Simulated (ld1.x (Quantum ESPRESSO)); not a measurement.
# Platinum: generating and testing a PAW potential

Task: generate the file, and judge it by its errors in other configurations, its logarithmic derivatives, its ghosts and its cutoff.

The numbers are computed with ld1.x (Quantum ESPRESSO) 7.5 (PBE, scalar-relativistic, spin-unpolarised reference atom).

1 further run of the same task is left out (it didn't finish).

### 1 The atom and the settings

The settings as typed:

```json
{
 "element": "platinum (Pt, Z = 78)",
 "type": "PAW",
 "frozen core": "[Kr] 4d10 4f14",
 "valence charge": "18",
 "reference configuration": "5s2 5p6 5d9 6s0.5 6p0.5",
 "partial waves": "5s (bound): rcut 1.30, rcutus 1.38 bohr; 6s (bound): rcut 1.30, rcutus 1.38 bohr; 5p (bound): rcut 1.45, rcutus 1.80 bohr; 6p (bound): rcut 1.45, rcutus 1.80 bohr; 5d (bound): rcut 1.60, rcutus 1.90 bohr; 5d channel at -0.15 Ry: rcut 1.60, rcutus 1.90 bohr",
 "local potential": "all-electron potential smoothed inside 1.45 bohr (lloc = -1)",
 "core correction": "Bessel-smoothed model core inside 0.75 bohr",
 "augmentation charge": "PSQ, inside the norm-conserving radii"
}
```

The nodes and maxima of the atom's own shells, from an earlier all-electron run, set the scale for the radii.

All-electron outer shells of the reference configuration (PBE, scalar-relativistic, ld1.x):

```
shell  level (eV)  outermost node (bohr)  outermost maximum (bohr)
   4d     -307.91                   0.20                      0.42
   5s     -102.91                   0.49                      0.87
   4f      -71.15                      –                      0.38
   5p      -57.12                   0.53                      0.98
   5d       -7.20                   0.57                      1.26
   6s       -6.46                   1.14                      2.35
   6p       -1.40                   1.36                      3.55
```

### 2 The generation run

Contents of Pt.in:

```
 &input
   title='Pt', zed=78., rel=1, dft='PBE', iswitch=3,
   config='[Xe] 4f14 5d9 6s0.5 6p0.5',
   nld=3, rlderiv=2.05, eminld=-10.0, emaxld=5.0, deld=0.04
 /
 &inputp
   pseudotype=3, lpaw=.true., tm=.true., lloc=-1, rcloc=1.45,
   nlcc=.true., new_core_ps=.true., rcore=0.75,
   which_augfun='PSQ', rmatch_augfun_nc=.true.,
   file_pseudopw='Pt.UPF', file_wfcaegen='ae.wfc', file_wfcncgen='nc.wfc', file_beta='beta', file_chi='chi', file_wfcusgen='us.wfc'
 /
6
5S  1  0   2.00   0.00  1.30  1.38  0.0
6S  2  0   0.50   0.00  1.30  1.38  0.0
5P  2  1   6.00   0.00  1.45  1.80  0.0
6P  3  1   0.50   0.00  1.45  1.80  0.0
5D  3  2   9.00   0.00  1.60  1.90  0.0
5D  3  2   0.00  -0.15  1.60  1.90  0.0
 &test
   configts(1)='5s2 5p6 5d9 6s0.5 6p0.5'
 /
```

Run with:

```sh
$ ld1.x < Pt.in > Pt.out
```

Output in Pt.out (without the banner and most projector matrices):

```text
     Program LD1 v.7.5
     --------------------------- All-electron run ----------------------------

     Pt
     scalar relativistic calculation

     atomic number is 78.00
     dft =PBE   lsd =0 sic =0 latt =0  beta=0.20 tr2=1.0E-14
     Exchange-correlation= PBE
                           (   1   4   3   4   0   0   0)
     mesh =1277 r(mesh) =  98.81913 a.u. xmin = -7.00 dx = 0.01250
     1 Ry =  13.60569312 eV, c = 137.03599908

     n l     nl                  e(Ry)          e(Ha)          e(eV)
     1 0     1S 1( 2.00)     -5765.2587     -2882.6294    -78440.3409
     2 0     2S 1( 2.00)     -1012.8492      -506.4246    -13780.5149
     2 1     2P 1( 6.00)      -877.6561      -438.8280    -11941.1189
     3 0     3S 1( 2.00)      -237.9715      -118.9858     -3237.7673
     3 1     3P 1( 6.00)      -198.6093       -99.3046     -2702.2167
     4 0     4S 1( 2.00)       -51.1992       -25.5996      -696.6009
     4 1     4P 1( 6.00)       -38.2936       -19.1468      -521.0105
     3 2     3D 1(10.00)      -155.9669       -77.9834     -2122.0374
     5 0     5S 1( 2.00)        -7.5637        -3.7819      -102.9096
     5 1     5P 1( 6.00)        -4.1985        -2.0993       -57.1239
     4 2     4D 1(10.00)       -22.6308       -11.3154      -307.9083
     4 3     4F 1(14.00)        -5.2297        -2.6148       -71.1532
     5 2     5D 1( 9.00)        -0.5291        -0.2645        -7.1982
     6 0     6S 1( 0.50)        -0.4748        -0.2374        -6.4593
     6 1     6P 1( 0.50)        -0.1031        -0.0516        -1.4033

     final scf error:  7.9E-15 reached in  34 iterations

     Etot =  -36826.859925 Ry,  -18413.429962 Ha, -501054.954819 eV

     Ekin =   41083.214671 Ry,   20541.607336 Ha,  558965.611323 eV
     Encl =  -91520.825474 Ry,  -45760.412737 Ha,-1245204.265762 eV
     Eh   =   14319.032927 Ry,    7159.516464 Ha,  194820.367828 eV
     Exc  =    -708.282049 Ry,    -354.141025 Ha,   -9636.668208 eV

     normalization and overlap integrals

     s(1S/1S) =  1.000000  <r> =   0.0171  <r2> =    0.0004  r(max) =   0.0106
     s(2S/2S) =  1.000000  <r> =   0.0723  <r2> =    0.0062  r(max) =   0.0612
     s(2P/2P) =  1.000000  <r> =   0.0652  <r2> =    0.0052  r(max) =   0.0507
     s(3S/3S) =  1.000000  <r> =   0.1871  <r2> =    0.0400  r(max) =   0.1726
     s(3P/3P) =  1.000000  <r> =   0.1882  <r2> =    0.0411  r(max) =   0.1726
     s(4S/4S) =  1.000000  <r> =   0.4150  <r2> =    0.1944  r(max) =   0.3890
     s(4P/4P) =  1.000000  <r> =   0.4419  <r2> =    0.2219  r(max) =   0.4089
     s(3D/3D) =  1.000000  <r> =   0.1704  <r2> =    0.0340  r(max) =   0.1396
     s(5S/5S) =  1.000000  <r> =   0.9526  <r2> =    1.0187  r(max) =   0.8657
     s(5P/5P) =  1.000000  <r> =   1.1048  <r2> =    1.3824  r(max) =   0.9810
     s(4D/4D) =  1.000000  <r> =   0.4682  <r2> =    0.2534  r(max) =   0.4193
     s(4F/4F) =  1.000000  <r> =   0.5162  <r2> =    0.3247  r(max) =   0.3842
     s(5D/5D) =  1.000000  <r> =   1.6830  <r2> =    3.4340  r(max) =   1.2596
     s(6S/6S) =  1.000000  <r> =   2.8837  <r2> =    9.5791  r(max) =   2.3532
     s(6P/6P) =  1.000000  <r> =   4.8778  <r2> =   28.6991  r(max) =   3.5548

     ------------------------ End of All-electron run ------------------------

     --------------------- Generating PAW atomic setup --------------------

      Generating local potential from pseudized AE potential:
      Matching radius rcloc =   1.4500

      Local pseudo, rcloc= 1.445 Estimated cut-off energy=    12.16 Ry

      Computing core charge for nlcc:

       r > 0.75 : true rho core
      Core charge pseudized with two Bessel functions
      Integrated core pseudo-charge :  31.54
      Wfc-us  5S rcutus= 1.375  Estimated cut-off energy=    28.55 Ry
      Wfc-us  6S rcutus= 1.375  Estimated cut-off energy=    55.17 Ry
      Wfc-us  5P rcutus= 1.810  Estimated cut-off energy=    26.40 Ry
      Wfc-us  6P rcutus= 1.810  Estimated cut-off energy=    48.84 Ry
      Wfc-us  5D rcutus= 1.903  Estimated cut-off energy=    32.01 Ry
      Wfc-us  5D rcutus= 1.903  Estimated cut-off energy=    33.65 Ry

     Required augmentation: PSQ   radius:    1.900000

     Q pseudized with Bessel functions
     Expected ecutrho=     189.2928 due to l1=  2   l2=  2

     Estimated PAW energy = -916.179767 Ryd

     The PAW screened D coefficients
    18.93173     6.20009     0.00000     0.00000     0.00000     0.00000
     6.20009     2.04499     0.00000     0.00000     0.00000     0.00000
     0.00000     0.00000     0.88123     1.52332     0.00000     0.00000
     0.00000     0.00000     1.52332     0.60403     0.00000     0.00000
     0.00000     0.00000     0.00000     0.00000     0.15850     0.11209
     0.00000     0.00000     0.00000     0.00000     0.11209     0.07945

     The PAW descreened D coefficients (US)
    -0.45270    -0.68969     0.00000     0.00000     0.00000     0.00000
    -0.68969    -0.32178     0.00000     0.00000     0.00000     0.00000
     0.00000     0.00000     2.47834    -0.39360     0.00000     0.00000
     0.00000     0.00000    -0.39360    -1.09688     0.00000     0.00000
     0.00000     0.00000     0.00000     0.00000     2.50704     2.01131
     0.00000     0.00000     0.00000     0.00000     2.01131    -4.20626

     ------------------- End of pseudopotential generation -------------------

     [... the all-electron block is printed once more ...]


     Computing logarithmic derivative in   2.03819
     Computing logarithmic derivative in   2.03819
     Computing the partial wave expansion
     R is outside the sphere for l=    0 j= 0.00
     R is outside the sphere for l=    0 j= 0.00
     R is outside the sphere for l=    1 j= 0.00
     R is outside the sphere for l=    1 j= 0.00
     R is outside the sphere for l=    2 j= 0.00
     R is outside the sphere for l=    2 j= 0.00

     ---------------------- Testing the pseudopotential ----------------------

     Pt
     scalar relativistic calculation

     atomic number is 78.00   valence charge is 18.00
     dft = SLA  PW   PBX  PBC   lsd =0 sic =0 latt =0  beta=0.20 tr2=1.0E-14
     mesh =1277 r(mesh) =  98.81913 xmin = -7.00 dx = 0.01250

     n l     nl             e AE (Ry)        e PS (Ry)    De AE-PS (Ry)
     1 0     5S   1( 2.00)       -7.56372       -7.56369       -0.00003
     2 1     5P   1( 6.00)       -4.19853       -4.19852       -0.00002
     3 2     5D   1( 9.00)       -0.52906       -0.52905       -0.00000
     2 0     6S   1( 0.50)       -0.47475       -0.47474       -0.00001
     3 1     6P   1( 0.50)       -0.10314       -0.10314        0.00000

     eps = 4.1E-15  iter =  9

     Etot =  -36826.859925 Ry,  -18413.429962 Ha, -501054.954819 eV
     Etotps =  -916.179761 Ry,    -458.089880 Ha,  -12465.260671 eV

     Ekin =     411.953143 Ry,     205.976572 Ha,    5604.908045 eV
     Encl =    -821.946657 Ry,    -410.973328 Ha,  -11183.153978 eV
     Ehrt =     202.095868 Ry,     101.047934 Ha,    2749.654365 eV
     Ecxc =    -708.282115 Ry,    -354.141058 Ha,   -9636.669103 eV
     (Ecc =    -139.486894 Ry,     -69.743447 Ha,   -1897.815881 eV)

     ---------------------- End of pseudopotential test ----------------------
```

Wall time 4.4 s (1 thread, shared host). This counts the later configuration tests of the new file too.

Partial waves on a coarse radial grid (AE all-electron, PS pseudo):

| r (bohr) | 5d AE | 5d PS | 6p AE | 6p PS |
| --- | --- | --- | --- | --- |
| 0.095 | 0.2594 | 0.0013 | 0.0402 | 0.0173 |
| 0.190 | 0.0272 | 0.0099 | 0.0316 | 0.0664 |
| 0.285 | -0.3165 | 0.0321 | -0.0852 | 0.1390 |
| 0.380 | -0.3881 | 0.0722 | -0.1013 | 0.2230 |
| 0.475 | -0.2430 | 0.1318 | -0.0359 | 0.3049 |
| 0.570 | -0.0087 | 0.2099 | 0.0505 | 0.3716 |
| 0.665 | 0.2313 | 0.3024 | 0.1215 | 0.4131 |
| 0.760 | 0.4377 | 0.4035 | 0.1644 | 0.4238 |
| 0.855 | 0.5976 | 0.5057 | 0.1790 | 0.4032 |
| 0.950 | 0.7112 | 0.6014 | 0.1701 | 0.3550 |
| 1.045 | 0.7845 | 0.6837 | 0.1441 | 0.2870 |
| 1.140 | 0.8250 | 0.7475 | 0.1066 | 0.2080 |
| 1.235 | 0.8402 | 0.7895 | 0.0623 | 0.1268 |
| 1.330 | 0.8369 | 0.8094 | 0.0150 | 0.0504 |
| 1.425 | 0.8204 | 0.8092 | -0.0331 | -0.0172 |
| 1.520 | 0.7948 | 0.7925 | -0.0801 | -0.0750 |
| 1.615 | 0.7632 | 0.7640 | -0.1250 | -0.1241 |
| 1.710 | 0.7280 | 0.7289 | -0.1671 | -0.1671 |
| 1.805 | 0.6910 | 0.6912 | -0.2062 | -0.2062 |
| 1.900 | 0.6532 | 0.6532 | -0.2419 | -0.2419 |
| 1.995 | 0.6157 | 0.6157 | -0.2744 | -0.2744 |
| 2.090 | 0.5789 | 0.5789 | -0.3037 | -0.3037 |
| 2.185 | 0.5433 | 0.5433 | -0.3300 | -0.3300 |
| 2.280 | 0.5091 | 0.5091 | -0.3533 | -0.3533 |
| 2.375 | 0.4765 | 0.4765 | -0.3740 | -0.3740 |
| 2.470 | 0.4455 | 0.4455 | -0.3921 | -0.3921 |

### 3 Configuration tests

Contents of Pt.test.in:

```
 &input
   title='Pt', zed=78., rel=1, dft='PBE', iswitch=2,
   config='[Xe] 4f14 5d9 6s0.5 6p0.5'
 /
 &test
   file_pseudo='Pt.UPF', nconf=8,
   configts(1)='5s2 5p6 5d9 6s0.5 6p0.5',
   configts(2)='5s2 5p6 5d9 6s1 6p0',
   configts(3)='5s2 5p6 5d9 6s0 6p0',
   configts(4)='5s2 5p6 5d8 6s0 6p0',
   configts(5)='5s1 5p6 5d9 6s1 6p0',
   configts(6)='5s2 5p6 5d9 6s0 6p1',
   configts(7)='5s2 5p6 5d7 6s0 6p0',
   configts(8)='5s2 5p6 5d8 6s2 6p0'
 /
```

Run with:

```sh
$ ld1.x < Pt.test.in > Pt.test.out
```

Pt.test.out, the pseudopotential blocks:

```text
     ---------------------- Testing the pseudopotential ----------------------

     Pt
     scalar relativistic calculation

     atomic number is 78.00   valence charge is 18.00
     dft =SLA  PW   PBX  PBC   lsd =0 sic =0 latt =0  beta=0.20 tr2=1.0E-14
     mesh =1277 r(mesh) =  98.81913 xmin = -7.00 dx = 0.01250

     n l     nl             e AE (Ry)        e PS (Ry)    De AE-PS (Ry)
     1 0     5S   1( 2.00)       -7.56372       -7.56369       -0.00003
     2 1     5P   1( 6.00)       -4.19853       -4.19852       -0.00002
     3 2     5D   1( 9.00)       -0.52906       -0.52905       -0.00000
     2 0     6S   1( 0.50)       -0.47475       -0.47474       -0.00001
     3 1     6P   1( 0.50)       -0.10314       -0.10314        0.00000

     eps = 4.2E-15  iter =  9

     Etot =  -36826.859925 Ry,  -18413.429962 Ha, -501054.954820 eV
     Etotps =  -916.179761 Ry,    -458.089880 Ha,  -12465.260671 eV

     Ekin =     411.953143 Ry,     205.976572 Ha,    5604.908045 eV
     Encl =    -821.946657 Ry,    -410.973328 Ha,  -11183.153978 eV
     Ehrt =     202.095868 Ry,     101.047934 Ha,    2749.654365 eV
     Ecxc =    -708.282115 Ry,    -354.141058 Ha,   -9636.669103 eV
     (Ecc =    -139.486894 Ry,     -69.743447 Ha,   -1897.815881 eV)

     ---------------------- End of pseudopotential test ----------------------

     ---------------------- Testing the pseudopotential ----------------------

     Pt
     scalar relativistic calculation

     atomic number is 78.00   valence charge is 18.00
     dft =SLA  PW   PBX  PBC   lsd =0 sic =0 latt =0  beta=0.20 tr2=1.0E-14
     mesh =1277 r(mesh) =  98.81913 xmin = -7.00 dx = 0.01250

     n l     nl             e AE (Ry)        e PS (Ry)    De AE-PS (Ry)
     1 0     5S   1( 2.00)       -7.48353       -7.48322       -0.00030
     2 1     5P   1( 6.00)       -4.11726       -4.11693       -0.00033
     3 2     5D   1( 9.00)       -0.45135       -0.45124       -0.00011
     2 0     6S   1( 1.00)       -0.41593       -0.41591       -0.00002
     3 1     6P   1( 0.00)       -0.06177       -0.06175       -0.00002

     eps = 4.9E-16  iter = 15

     Etot =  -36827.040744 Ry,  -18413.520372 Ha, -501057.414987 eV
     Etotps =  -916.360659 Ry,    -458.180330 Ha,  -12467.721916 eV
     dEtot_ae =      -0.180819 Ry
     dEtot_ps =      -0.180898 Ry,   Delta E=       0.000079 Ry

     Ekin =     412.172711 Ry,     206.086356 Ha,    5607.895421 eV
     Encl =    -823.698795 Ry,    -411.849397 Ha,  -11206.993029 eV
     Ehrt =     203.528077 Ry,     101.764039 Ha,    2769.140558 eV
     Ecxc =    -708.362652 Ry,    -354.181326 Ha,   -9637.764867 eV
     (Ecc =    -139.486894 Ry,     -69.743447 Ha,   -1897.815881 eV)

     ---------------------- End of pseudopotential test ----------------------

     ---------------------- Testing the pseudopotential ----------------------

     Pt
     scalar relativistic calculation

     atomic number is 78.00   valence charge is 18.00
     dft =SLA  PW   PBX  PBC   lsd =0 sic =0 latt =0  beta=0.20 tr2=1.0E-14
     mesh =1277 r(mesh) =  98.81913 xmin = -7.00 dx = 0.01250

     n l     nl             e AE (Ry)        e PS (Ry)    De AE-PS (Ry)
     1 0     5S   1( 2.00)       -8.08868       -8.08861       -0.00008
     2 1     5P   1( 6.00)       -4.72626       -4.72619       -0.00007
     3 2     5D   1( 9.00)       -1.05131       -1.05131       -0.00000
     2 0     6S   1( 0.00)       -0.94666       -0.94669        0.00003
     3 1     6P   1( 0.00)       -0.48931       -0.48930       -0.00001

     eps = 8.9E-15  iter = 16

     Etot =  -36826.365005 Ry,  -18413.182502 Ha, -501048.221088 eV
     Etotps =  -915.684646 Ry,    -457.842323 Ha,  -12458.524285 eV
     dEtot_ae =       0.494920 Ry
     dEtot_ps =       0.495115 Ry,   Delta E=      -0.000195 Ry

     Ekin =     411.312635 Ry,     205.656317 Ha,    5596.193489 eV
     Encl =    -811.903557 Ry,    -405.951779 Ha,  -11046.510643 eV
     Ehrt =     192.887413 Ry,      96.443706 Ha,    2624.366944 eV
     Ecxc =    -707.981136 Ry,    -353.990568 Ha,   -9632.574074 eV
     (Ecc =    -139.486894 Ry,     -69.743447 Ha,   -1897.815881 eV)

     ---------------------- End of pseudopotential test ----------------------
```

5 tests gave no usable energy difference (5s2 5p6 5d8 6s0 6p0; 5s1 5p6 5d9 6s1 6p0; 5s2 5p6 5d9 6s0 6p1; 5s2 5p6 5d7 6s0 6p0; others); the test run stopped with "negative rho".

The tests as a table, with energies relative to 5s2 5p6 5d9 6s0.5 6p0.5.

```csv
valence configuration,charge,ΔE all-electron (eV),error AE − PS (meV)
5s2 5p6 5d9 6s1 6p0,0,-2.460,+1.1
5s2 5p6 5d9 6s0 6p0,+1,6.734,-2.7
```

### 4 Logarithmic derivatives

Taken from the files of the generation run. The phase is arctan(r·u′/u) with u = r·R, unwrapped, with energies in Ry. A pole is an energy at which the radial function vanishes at the test radius. The pseudo phase is shifted by a multiple of π to meet the all-electron one at the reference energy. Levels narrower than the energy grid can be missing from the poles. Left out: p, where the overlap operator is not positive , so their phases aren't trusted. The last column is the largest difference on the grid between −1 and +1 Ry.

```tsv
channel	radius (bohr)	reference (Ry)	poles AE	poles PS	window around the reference with phases within 0.05 rad (Ry)	largest difference near zero (rad)
s	2.04	-0.47	-7.46	-7.46, 4.98	the whole range	0.004
d	2.04	-0.53	0.74	0.73	below 4.5	0.000
```

Phases (rad) along the scan:

| E (Ry) | s AE | s PS | d AE | d PS |
| --- | --- | --- | --- | --- |
| -10.00 | 1.388 | 1.388 | 1.412 | 1.412 |
| -9.52 | 1.379 | 1.379 | 1.408 | 1.407 |
| -9.04 | 1.367 | 1.366 | 1.403 | 1.403 |
| -8.56 | 1.345 | 1.345 | 1.398 | 1.398 |
| -8.08 | 1.288 | 1.287 | 1.392 | 1.392 |
| -7.60 | -1.186 | -1.186 | 1.386 | 1.386 |
| -7.12 | -1.698 | -1.698 | 1.379 | 1.379 |
| -6.64 | -1.742 | -1.742 | 1.372 | 1.371 |
| -6.16 | -1.764 | -1.764 | 1.363 | 1.362 |
| -5.68 | -1.782 | -1.782 | 1.353 | 1.352 |
| -5.20 | -1.799 | -1.799 | 1.340 | 1.340 |
| -4.72 | -1.817 | -1.817 | 1.326 | 1.326 |
| -4.24 | -1.837 | -1.837 | 1.308 | 1.308 |
| -3.76 | -1.861 | -1.861 | 1.286 | 1.286 |
| -3.28 | -1.889 | -1.890 | 1.256 | 1.256 |
| -2.80 | -1.926 | -1.926 | 1.213 | 1.213 |
| -2.32 | -1.974 | -1.974 | 1.147 | 1.147 |
| -1.84 | -2.041 | -2.041 | 1.026 | 1.026 |
| -1.36 | -2.139 | -2.139 | 0.741 | 0.741 |
| -0.88 | -2.297 | -2.297 | -0.138 | -0.138 |
| -0.40 | -2.573 | -2.573 | -1.087 | -1.087 |
| 0.08 | -3.047 | -3.048 | -1.404 | -1.404 |
| 0.56 | -3.625 | -3.628 | -1.538 | -1.538 |
| 1.04 | -4.035 | -4.039 | -1.617 | -1.617 |
| 1.52 | -4.267 | -4.272 | -1.673 | -1.674 |
| 2.00 | -4.404 | -4.410 | -1.721 | -1.722 |
| 2.48 | -4.492 | -4.499 | -1.768 | -1.770 |
| 2.96 | -4.554 | -4.561 | -1.818 | -1.822 |
| 3.44 | -4.599 | -4.608 | -1.879 | -1.887 |
| 3.92 | -4.635 | -4.646 | -1.959 | -1.976 |
| 4.40 | -4.663 | -4.678 | -2.077 | -2.114 |
| 4.88 | -4.688 | -4.707 | -2.271 | -2.364 |

### 5 Plane-wave convergence, by spherical Bessel functions

A separate test, outside the generator: the pseudo-atom's Hamiltonian at the reference potential is diagonalised in spherical Bessel functions j_l(qr) that vanish at 20 bohr, with q² up to the cutoff.

No cutoffs are read. The overlap operator is not positive in p (lowest eigenvalue -0.105), so the test is not defined there. The ghost test is not conclusive.

### 6 Summary of results

| quantity | value |
| --- | --- |
| cutoffs | not determined |
| bound ghosts | not determined |
| largest test error (AE − PS) | -2.7 meV, for 5s2 5p6 5d9 6s0 6p0 (5 tests unsolved) |
| largest phase difference near zero energy, channels read | 0.004 rad |
| lowest eigenvalue of the overlap (Bessel basis) | -0.105 (p) |
| density cutoff estimated by the generator | 189 Ry |

In words: The overlap operator is not positive definite in p, so a plane-wave run would break down once the basis is large enough. The worst unpolarised test, 5s2 5p6 5d9 6s0 6p0, is off by 2.7 meV on 6.7 eV; by total energies transferability rates as very good where solved. The test run broke off, so later configurations gave nothing; the verdict rests on few tests. No cutoffs are read. Ghosts could not be judged. Near zero energy the phases of the channels with partial waves that could be evaluated agree within 0.004 rad. 
